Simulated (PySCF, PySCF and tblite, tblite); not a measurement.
# C₆H₁₀O₂Se: conformers and averaged spectra

Which conformers does C₆H₁₀O₂Se (`CC(=O)O[C@@H]1CC[Se]C1`) populate, and what do their averaged NMR parameters look like?

Programs: PySCF 2.14.0 with density-fitted response routines of our own, and tblite 0.8.0. All values are computed, except where a source is named. Atoms count from 0 throughout.

## (1) The molecule as given

19 atoms, charge 0, multiplicity 1; geometry from: UFF geometry.

Bonds of the start (Å): C0–C1 1.49, C0–H10 1.12, C0–H11 1.10, C0–H9 1.11, C1–O2 1.28, C1–O3 1.40, C4–C5 1.53, C4–C8 1.52, C4–H12 1.11, C5–C6 1.52, C5–H13 1.11, C5–H14 1.11, C6–H15 1.11, C6–H16 1.11, C6–Se7 1.95, C8–H17 1.10, C8–H18 1.11, O3–C4 1.44, Se7–C8 1.95.

## (2) GFN2-xTB relaxation, conformer 1

Job settings and geometry (Å):

```
{"job": {"xc": "GFN2-xTB", "basis": "xTB", "kind": "relax"}, "charge": 0, "multiplicity": 1}
C      2.970400     0.592000    -0.827500
C      1.871700    -0.344100    -0.443900
O      2.180000    -1.516700    -0.046500
O      0.545300     0.091100    -0.467600
C     -0.554900    -0.731400    -0.037400
C     -1.859300    -0.106100    -0.538300
C     -2.140100     1.137400     0.295000
Se    -1.541900     0.794200     2.122500
C     -0.621500    -0.802800     1.480100
H      3.394500     1.053500     0.088400
H      2.548800     1.393200    -1.479500
H      3.752300     0.049300    -1.380000
H     -0.455800    -1.748700    -0.467000
H     -2.679600    -0.836100    -0.407900
H     -1.787700     0.165500    -1.611600
H     -3.227800     1.374200     0.297800
H     -1.570100     2.003400    -0.098000
H      0.381900    -0.871100     1.935100
H     -1.215800    -1.687600     1.790300
```

On the command line:

```bash
OMP_NUM_THREADS=1 python ens_run.py task.json out
```

The driver reads the study from task.json and runs its stages one after another.

Log:

```text
step      E/eV     max force
  0    -795.99808    4.803
  1    -796.17519    5.183
  2    -796.32731    0.854
  3    -796.35477    0.468
  4    -796.39555    0.590
  5    -796.40904    0.448
  6    -796.43228    0.327
  7    -796.44578    0.352
  8    -796.46204    0.489
  9    -796.47220    0.356
 10    -796.47893    0.154
 11    -796.48244    0.139
 12    -796.48467    0.126
 13    -796.48608    0.085
 14    -796.48711    0.086
 15    -796.48796    0.099
 16    -796.48872    0.078
 17    -796.48932    0.056
 18    -796.48979    0.051
 19    -796.49023    0.054
 20    -796.49069    0.055
 21    -796.49118    0.068
 22    -796.49171    0.064
 23    -796.49230    0.055
 24    -796.49292    0.061
 25    -796.49347    0.052
 26    -796.49395    0.068
 27    -796.49452    0.063
 28    -796.49534    0.086
 29    -796.49641    0.094
 30    -796.49743    0.089
 31    -796.49826    0.077
 32    -796.49904    0.065
 33    -796.49988    0.088
 34    -796.50069    0.081
 35    -796.50126    0.058
 36    -796.50157    0.041
 37    -796.50177    0.034
 38    -796.50177    0.034
 39    -796.50187    0.033
 40    -796.50209    0.067
 41    -796.50221    0.044
 42    -796.50240    0.062
 43    -796.50260    0.047
 44    -796.50269    0.024
 45    -796.50282    0.037
 46    -796.50292    0.038
 47    -796.50299    0.028
 48    -796.50305    0.023
 49    -796.50311    0.031
 50    -796.50316    0.033
 51    -796.50321    0.020
 52    -796.50326    0.020
 53    -796.50331    0.022
 54    -796.50335    0.023
 55    -796.50338    0.016
 56    -796.50342    0.014
 57    -796.50345    0.017
 58    -796.50348    0.014
 59    -796.50350    0.010
 60    -796.50351    0.010
 61    -796.50353    0.017
 62    -796.50356    0.018
 63    -796.50357    0.011
 64    -796.50359    0.009
 65    -796.50361    0.014
 66    -796.50363    0.018
 67    -796.50364    0.012
 68    -796.50366    0.010
 69    -796.50367    0.011
 70    -796.50369    0.018
 71    -796.50371    0.017
 72    -796.50373    0.011
 73    -796.50375    0.013
 74    -796.50378    0.025
 75    -796.50382    0.031
 76    -796.50386    0.024
 77    -796.50389    0.011
 78    -796.50390    0.014
 79    -796.50392    0.020
 80    -796.50394    0.017
 81    -796.50395    0.011
 82    -796.50396    0.007
 83    -796.50397    0.008
 84    -796.50397    0.008
 85    -796.50398    0.005
 86    -796.50398    0.004
```

It took 0.51 s on 1 thread of Arm Neoverse V2, shared host.

The energy fell by 0.506 eV, and the atoms moved 0.15 Å (root mean square).

GFN2-xTB relaxation, conformer 2:

Job settings and geometry (Å):

```
{"job": {"xc": "GFN2-xTB", "basis": "xTB", "kind": "relax"}, "charge": 0, "multiplicity": 1}
C      2.940700     0.623100     0.726100
C      1.837700     0.205000    -0.206800
O      2.008300     0.314900    -1.439400
O      0.679500    -0.366600     0.319900
C     -0.429000    -0.787100    -0.467800
C     -1.240700     0.426100    -0.938300
C     -1.980900     0.993900     0.260600
Se    -2.514500    -0.492400     1.398800
C     -1.350700    -1.663200     0.358900
H      3.424800     1.537800     0.340700
H      3.676900    -0.190900     0.815400
H      2.508400     0.845100     1.732000
H     -0.067400    -1.365100    -1.341000
H     -1.966900     0.102900    -1.708000
H     -0.584400     1.211500    -1.384400
H     -2.874300     1.569100    -0.051500
H     -1.309000     1.658400     0.852300
H     -0.779400    -2.334500     1.030600
H     -1.988800    -2.278600    -0.305500
```

Log:

```text
step      E/eV     max force
  0    -796.09680    3.509
  1    -796.23143    3.915
  2    -796.33614    0.553
  3    -796.36006    0.427
  4    -796.39823    0.330
  5    -796.41073    0.310
  6    -796.43834    0.335
  7    -796.45178    0.336
  8    -796.46662    0.286
  9    -796.47533    0.205
 10    -796.48131    0.149
 11    -796.48426    0.112
 12    -796.48611    0.086
 13    -796.48744    0.077
 14    -796.48852    0.083
 15    -796.48942    0.079
 16    -796.49020    0.063
 17    -796.49085    0.059
 18    -796.49146    0.053
 19    -796.49207    0.053
 20    -796.49268    0.056
 21    -796.49327    0.071
 22    -796.49387    0.062
 23    -796.49453    0.057
 24    -796.49521    0.059
 25    -796.49581    0.066
 26    -796.49631    0.071
 27    -796.49682    0.055
 28    -796.49741    0.054
 29    -796.49798    0.052
 30    -796.49838    0.062
 31    -796.49869    0.052
 32    -796.49902    0.049
 33    -796.49942    0.046
 34    -796.49977    0.042
 35    -796.49998    0.038
 36    -796.49998    0.038
 37    -796.50004    0.027
 38    -796.50018    0.044
 39    -796.50021    0.036
 40    -796.50024    0.024
 41    -796.50032    0.013
 42    -796.50034    0.012
 43    -796.50038    0.014
 44    -796.50040    0.014
 45    -796.50043    0.010
 46    -796.50044    0.011
 47    -796.50046    0.010
 48    -796.50048    0.010
 49    -796.50050    0.010
 50    -796.50052    0.010
 51    -796.50054    0.012
 52    -796.50056    0.012
 53    -796.50057    0.013
 54    -796.50059    0.011
 55    -796.50061    0.010
 56    -796.50063    0.011
 57    -796.50064    0.008
 58    -796.50065    0.008
 59    -796.50066    0.012
 60    -796.50068    0.011
 61    -796.50069    0.010
 62    -796.50070    0.008
 63    -796.50071    0.009
 64    -796.50073    0.009
 65    -796.50074    0.009
 66    -796.50075    0.011
 67    -796.50076    0.009
 68    -796.50077    0.010
 69    -796.50078    0.008
 70    -796.50079    0.008
 71    -796.50081    0.008
 72    -796.50082    0.010
 73    -796.50083    0.009
 74    -796.50085    0.007
 75    -796.50086    0.008
 76    -796.50087    0.008
 77    -796.50088    0.007
 78    -796.50088    0.006
 79    -796.50089    0.007
 80    -796.50089    0.005
 81    -796.50090    0.004
```

Wall time 0.48 s (1 thread of Arm Neoverse V2, shared host).

The energy fell by 0.404 eV, and the atoms moved 0.12 Å (root mean square).

## (3) GFN2-xTB relaxation, conformer 3

Job settings and geometry (Å):

```
{"job": {"xc": "GFN2-xTB", "basis": "xTB", "kind": "relax"}, "charge": 0, "multiplicity": 1}
C      3.178700    -0.827000     0.482800
C      1.926400    -0.404100    -0.243800
O      2.031800     0.251600    -1.298900
O      0.680700    -0.721700     0.298600
C     -0.556600    -0.322100    -0.269300
C     -0.814900     1.163900    -0.036200
C     -2.252500     1.466200    -0.412200
Se    -3.331000    -0.070500     0.086500
C     -1.698600    -1.096400     0.358000
H      3.944500    -1.131400    -0.242000
H      2.947900    -1.683000     1.152700
H      3.544700     0.021900     1.091400
H     -0.551700    -0.525000    -1.361300
H     -0.115400     1.789300    -0.641700
H     -0.655300     1.407700     1.044600
H     -2.337300     1.618300    -1.493400
H     -2.613000     2.375800     0.119700
H     -1.540900    -1.206200     1.450800
H     -1.797500    -2.098000    -0.093800
```

Log:

```text
step      E/eV     max force
  0    -796.09370    3.361
  1    -796.23222    3.823
  2    -796.33636    0.569
  3    -796.36024    0.441
  4    -796.39393    0.289
  5    -796.40545    0.270
  6    -796.42729    0.305
  7    -796.43966    0.315
  8    -796.45391    0.293
  9    -796.46363    0.245
 10    -796.47059    0.169
 11    -796.47442    0.127
 12    -796.47695    0.098
 13    -796.47865    0.103
 14    -796.47982    0.074
 15    -796.48063    0.069
 16    -796.48128    0.060
 17    -796.48183    0.057
 18    -796.48230    0.047
 19    -796.48277    0.046
 20    -796.48330    0.054
 21    -796.48386    0.054
 22    -796.48439    0.052
 23    -796.48486    0.049
 24    -796.48526    0.040
 25    -796.48526    0.040
 26    -796.48543    0.033
 27    -796.48569    0.060
 28    -796.48580    0.050
 29    -796.48598    0.056
 30    -796.48637    0.033
 31    -796.48647    0.032
 32    -796.48673    0.035
 33    -796.48689    0.043
 34    -796.48708    0.034
 35    -796.48726    0.033
 36    -796.48745    0.033
 37    -796.48761    0.031
 38    -796.48781    0.038
 39    -796.48806    0.048
 40    -796.48836    0.047
 41    -796.48863    0.036
 42    -796.48884    0.037
 43    -796.48902    0.036
 44    -796.48920    0.038
 45    -796.48937    0.044
 46    -796.48952    0.034
 47    -796.48967    0.028
 48    -796.48985    0.038
 49    -796.49005    0.045
 50    -796.49021    0.029
 51    -796.49030    0.019
 52    -796.49036    0.017
 53    -796.49041    0.021
 54    -796.49046    0.020
 55    -796.49051    0.014
 56    -796.49054    0.018
 57    -796.49059    0.019
 58    -796.49063    0.016
 59    -796.49067    0.015
 60    -796.49070    0.013
 61    -796.49074    0.019
 62    -796.49078    0.018
 63    -796.49081    0.013
 64    -796.49084    0.010
 65    -796.49086    0.011
 66    -796.49087    0.013
 67    -796.49090    0.012
 68    -796.49092    0.011
 69    -796.49094    0.009
 70    -796.49095    0.006
 71    -796.49096    0.006
 72    -796.49097    0.007
 73    -796.49097    0.007
 74    -796.49098    0.008
 75    -796.49099    0.008
 76    -796.49100    0.007
 77    -796.49101    0.009
 78    -796.49102    0.013
 79    -796.49104    0.014
 80    -796.49105    0.010
 81    -796.49107    0.008
 82    -796.49108    0.008
 83    -796.49110    0.010
 84    -796.49111    0.010
 85    -796.49112    0.008
 86    -796.49113    0.006
 87    -796.49114    0.007
 88    -796.49114    0.006
 89    -796.49115    0.005
 90    -796.49115    0.005
 91    -796.49115    0.003
```

Wall time 0.53 s (1 thread of Arm Neoverse V2, shared host).

Relaxing gained 0.397 eV and moved the atoms by 0.13 Å on average (rms).

GFN2-xTB relaxation, conformer 4:

Job settings and geometry (Å):

```
{"job": {"xc": "GFN2-xTB", "basis": "xTB", "kind": "relax"}, "charge": 0, "multiplicity": 1}
C     -3.291500     0.201400    -0.483000
C     -2.048900     0.249600     0.309900
O     -2.099100     0.258500     1.582200
O     -0.808600     0.231700    -0.343800
C      0.442200     0.203900     0.359200
C      1.568500     0.476400    -0.634000
C      2.890400     0.180700     0.064600
Se     2.624700    -1.356400     1.230000
C      0.704100    -1.162000     0.986500
H     -3.677200    -0.840900    -0.527500
H     -3.108200     0.569200    -1.513400
H     -4.076800     0.845300    -0.010800
H      0.451500     0.996400     1.147600
H      1.552200     1.533100    -0.977500
H      1.464600    -0.179900    -1.514800
H      3.188200     1.045100     0.707300
H      3.689700    -0.030200    -0.670100
H      0.341500    -1.974300     0.313200
H      0.182900    -1.238600     1.970900
```

Log:

```text
step      E/eV     max force
  0    -795.97935    5.165
  1    -796.16504    5.492
  2    -796.32942    0.956
  3    -796.35385    0.459
  4    -796.38590    0.620
  5    -796.39746    0.490
  6    -796.41603    0.303
  7    -796.42814    0.327
  8    -796.44440    0.539
  9    -796.45641    0.450
 10    -796.46470    0.186
 11    -796.46878    0.132
 12    -796.47115    0.147
 13    -796.47263    0.119
 14    -796.47358    0.062
 15    -796.47427    0.073
 16    -796.47491    0.079
 17    -796.47551    0.059
 18    -796.47605    0.056
 19    -796.47657    0.065
 20    -796.47712    0.082
 21    -796.47768    0.069
 22    -796.47821    0.053
 23    -796.47872    0.049
 24    -796.47917    0.046
 25    -796.47951    0.042
 26    -796.47975    0.044
 27    -796.47996    0.042
 28    -796.48019    0.046
 29    -796.48045    0.045
 30    -796.48067    0.032
 31    -796.48067    0.032
 32    -796.48077    0.025
 33    -796.48099    0.075
 34    -796.48107    0.052
 35    -796.48116    0.048
 36    -796.48133    0.024
 37    -796.48139    0.023
 38    -796.48155    0.033
 39    -796.48167    0.031
 40    -796.48181    0.026
 41    -796.48194    0.027
 42    -796.48206    0.024
 43    -796.48216    0.023
 44    -796.48227    0.024
 45    -796.48241    0.029
 46    -796.48256    0.039
 47    -796.48273    0.038
 48    -796.48293    0.029
 49    -796.48317    0.040
 50    -796.48346    0.043
 51    -796.48378    0.046
 52    -796.48409    0.040
 53    -796.48436    0.032
 54    -796.48458    0.036
 55    -796.48472    0.030
 56    -796.48482    0.020
 57    -796.48489    0.018
 58    -796.48495    0.019
 59    -796.48500    0.019
 60    -796.48506    0.016
 61    -796.48512    0.019
 62    -796.48517    0.016
 63    -796.48521    0.012
 64    -796.48523    0.009
 65    -796.48524    0.008
 66    -796.48525    0.007
 67    -796.48527    0.010
 68    -796.48528    0.012
 69    -796.48529    0.011
 70    -796.48531    0.010
 71    -796.48532    0.010
 72    -796.48534    0.010
 73    -796.48536    0.011
 74    -796.48537    0.012
 75    -796.48540    0.011
 76    -796.48542    0.014
 77    -796.48545    0.012
 78    -796.48547    0.011
 79    -796.48548    0.008
 80    -796.48549    0.008
 81    -796.48550    0.006
 82    -796.48551    0.006
 83    -796.48551    0.004
 84    -796.48551    0.008
 85    -796.48552    0.010
 86    -796.48553    0.010
 87    -796.48554    0.010
 88    -796.48555    0.007
 89    -796.48556    0.008
 90    -796.48557    0.009
 91    -796.48558    0.007
 92    -796.48559    0.007
 93    -796.48559    0.008
 94    -796.48560    0.008
 95    -796.48560    0.005
 96    -796.48561    0.003
```

It took 0.56 s on 1 thread of Arm Neoverse V2, shared host.

Relaxing gained 0.506 eV and moved the atoms by 0.14 Å on average (rms).

## (4) GFN2-xTB relaxation, conformer 5

Job settings and geometry (Å):

```
{"job": {"xc": "GFN2-xTB", "basis": "xTB", "kind": "relax"}, "charge": 0, "multiplicity": 1}
C      3.235700    -0.392300     0.302100
C      1.746300    -0.236400     0.440700
O      1.265800    -0.100400     1.604100
O      0.938400    -0.304200    -0.700200
C     -0.490700    -0.201100    -0.714900
C     -0.994000     1.145200    -0.201300
C     -2.505600     1.077300    -0.125200
Se    -2.993700    -0.721600     0.436900
C     -1.183000    -1.323600     0.045100
H      3.746900     0.274300     1.026000
H      3.531900    -0.117400    -0.729600
H      3.510400    -1.446100     0.502800
H     -0.807800    -0.276900    -1.777300
H     -0.669100     1.968500    -0.877700
H     -0.594600     1.358700     0.818600
H     -2.948400     1.270100    -1.110800
H     -2.897500     1.824300     0.603900
H     -0.686500    -1.542600     1.007200
H     -1.214400    -2.246400    -0.557700
```

Log:

```text
step      E/eV     max force
  0    -795.95928    4.259
  1    -796.11677    4.730
  2    -796.25764    0.674
  3    -796.28962    0.581
  4    -796.34311    0.402
  5    -796.35642    0.307
  6    -796.37651    0.300
  7    -796.38438    0.292
  8    -796.39388    0.262
  9    -796.39992    0.207
 10    -796.40593    0.201
 11    -796.41103    0.209
 12    -796.41625    0.189
 13    -796.42064    0.151
 14    -796.42401    0.120
 15    -796.42644    0.120
 16    -796.42819    0.082
 17    -796.42922    0.074
 18    -796.42980    0.065
 19    -796.43030    0.053
 20    -796.43088    0.066
 21    -796.43156    0.060
 22    -796.43234    0.070
 23    -796.43333    0.069
 24    -796.43472    0.094
 25    -796.43664    0.145
 26    -796.43901    0.152
 27    -796.44156    0.105
 28    -796.44400    0.109
 29    -796.44606    0.103
 30    -796.44750    0.102
 31    -796.44831    0.069
 32    -796.44881    0.057
 33    -796.44927    0.067
 34    -796.44972    0.060
 35    -796.45007    0.050
 36    -796.45034    0.047
 37    -796.45063    0.050
 38    -796.45103    0.059
 39    -796.45148    0.072
 40    -796.45188    0.054
 41    -796.45214    0.035
 42    -796.45214    0.035
 43    -796.45225    0.031
 44    -796.45252    0.045
 45    -796.45258    0.048
 46    -796.45268    0.025
 47    -796.45274    0.017
 48    -796.45276    0.015
 49    -796.45281    0.020
 50    -796.45284    0.020
 51    -796.45288    0.012
 52    -796.45291    0.012
 53    -796.45294    0.013
 54    -796.45297    0.020
 55    -796.45301    0.022
 56    -796.45305    0.014
 57    -796.45308    0.013
 58    -796.45310    0.012
 59    -796.45312    0.010
 60    -796.45314    0.010
 61    -796.45316    0.008
 62    -796.45317    0.007
 63    -796.45319    0.008
 64    -796.45320    0.009
 65    -796.45321    0.008
 66    -796.45322    0.007
 67    -796.45323    0.008
 68    -796.45324    0.010
 69    -796.45325    0.011
 70    -796.45326    0.007
 71    -796.45327    0.006
 72    -796.45328    0.007
 73    -796.45329    0.008
 74    -796.45330    0.007
 75    -796.45331    0.004
 76    -796.45331    0.005
 77    -796.45331    0.004
 78    -796.45332    0.004
```

It took 0.47 s on 1 thread of Arm Neoverse V2, shared host.

The energy fell by 0.494 eV, and the atoms moved 0.17 Å (root mean square).

**GFN2-xTB relaxation, conformer 6**

Job settings and geometry (Å):

```
{"job": {"xc": "GFN2-xTB", "basis": "xTB", "kind": "relax"}, "charge": 0, "multiplicity": 1}
C      3.035400    -0.068300     0.013300
C      1.553100    -0.313100     0.031500
O      1.100600    -1.159100     0.860500
O      0.737400     0.335200    -0.904500
C     -0.697500     0.301800    -0.937300
C     -1.326300     1.132600     0.178300
C     -1.600100     0.262500     1.388200
Se    -2.089500    -1.504800     0.772600
C     -1.271400    -1.119500    -0.952900
H      3.437200    -0.111400     1.047800
H      3.227400     0.938300    -0.411600
H      3.518500    -0.836800    -0.613300
H     -0.983000     0.790700    -1.895000
H     -2.283700     1.550400    -0.181100
H     -0.666800     1.993900     0.460700
H     -2.430200     0.690400     2.008300
H     -0.698400     0.191900     2.037900
H     -0.499900    -1.877800    -1.190900
H     -2.072700    -1.187900    -1.719900
```

Log:

```text
step      E/eV     max force
  0    -795.83643    4.483
  1    -796.01997    4.945
  2    -796.17379    0.742
  3    -796.20876    0.632
  4    -796.27218    0.468
  5    -796.28809    0.356
  6    -796.31168    0.325
  7    -796.32110    0.311
  8    -796.33093    0.265
  9    -796.33634    0.203
 10    -796.34124    0.150
 11    -796.34503    0.175
 12    -796.34835    0.175
 13    -796.35081    0.119
 14    -796.35273    0.127
 15    -796.35439    0.129
 16    -796.35591    0.087
 17    -796.35707    0.079
 18    -796.35789    0.064
 19    -796.35854    0.062
 20    -796.35912    0.057
 21    -796.35964    0.063
 22    -796.36015    0.057
 23    -796.36066    0.049
 24    -796.36114    0.042
 25    -796.36151    0.039
 26    -796.36151    0.039
 27    -796.36166    0.035
 28    -796.36201    0.077
 29    -796.36217    0.054
 30    -796.36238    0.067
 31    -796.36278    0.053
 32    -796.36295    0.041
 33    -796.36340    0.055
 34    -796.36371    0.050
 35    -796.36400    0.042
 36    -796.36423    0.032
 37    -796.36452    0.060
 38    -796.36482    0.063
 39    -796.36512    0.054
 40    -796.36541    0.046
 41    -796.36569    0.041
 42    -796.36594    0.042
 43    -796.36616    0.038
 44    -796.36634    0.035
 45    -796.36651    0.031
 46    -796.36668    0.033
 47    -796.36684    0.029
 48    -796.36697    0.027
 49    -796.36708    0.029
 50    -796.36717    0.026
 51    -796.36727    0.025
 52    -796.36736    0.020
 53    -796.36742    0.015
 54    -796.36746    0.012
 55    -796.36748    0.009
 56    -796.36750    0.011
 57    -796.36752    0.013
 58    -796.36753    0.010
 59    -796.36754    0.006
 60    -796.36754    0.006
 61    -796.36755    0.008
 62    -796.36756    0.010
 63    -796.36757    0.008
 64    -796.36758    0.007
 65    -796.36758    0.005
 66    -796.36759    0.005
 67    -796.36759    0.005
 68    -796.36760    0.005
 69    -796.36760    0.005
 70    -796.36760    0.005
 71    -796.36761    0.005
 72    -796.36761    0.004
```

Wall time 0.43 s (1 thread of Arm Neoverse V2, shared host).

Gain 0.531 eV; displacement 0.12 Å root mean square.

(Part 1 of 4 ends here.)
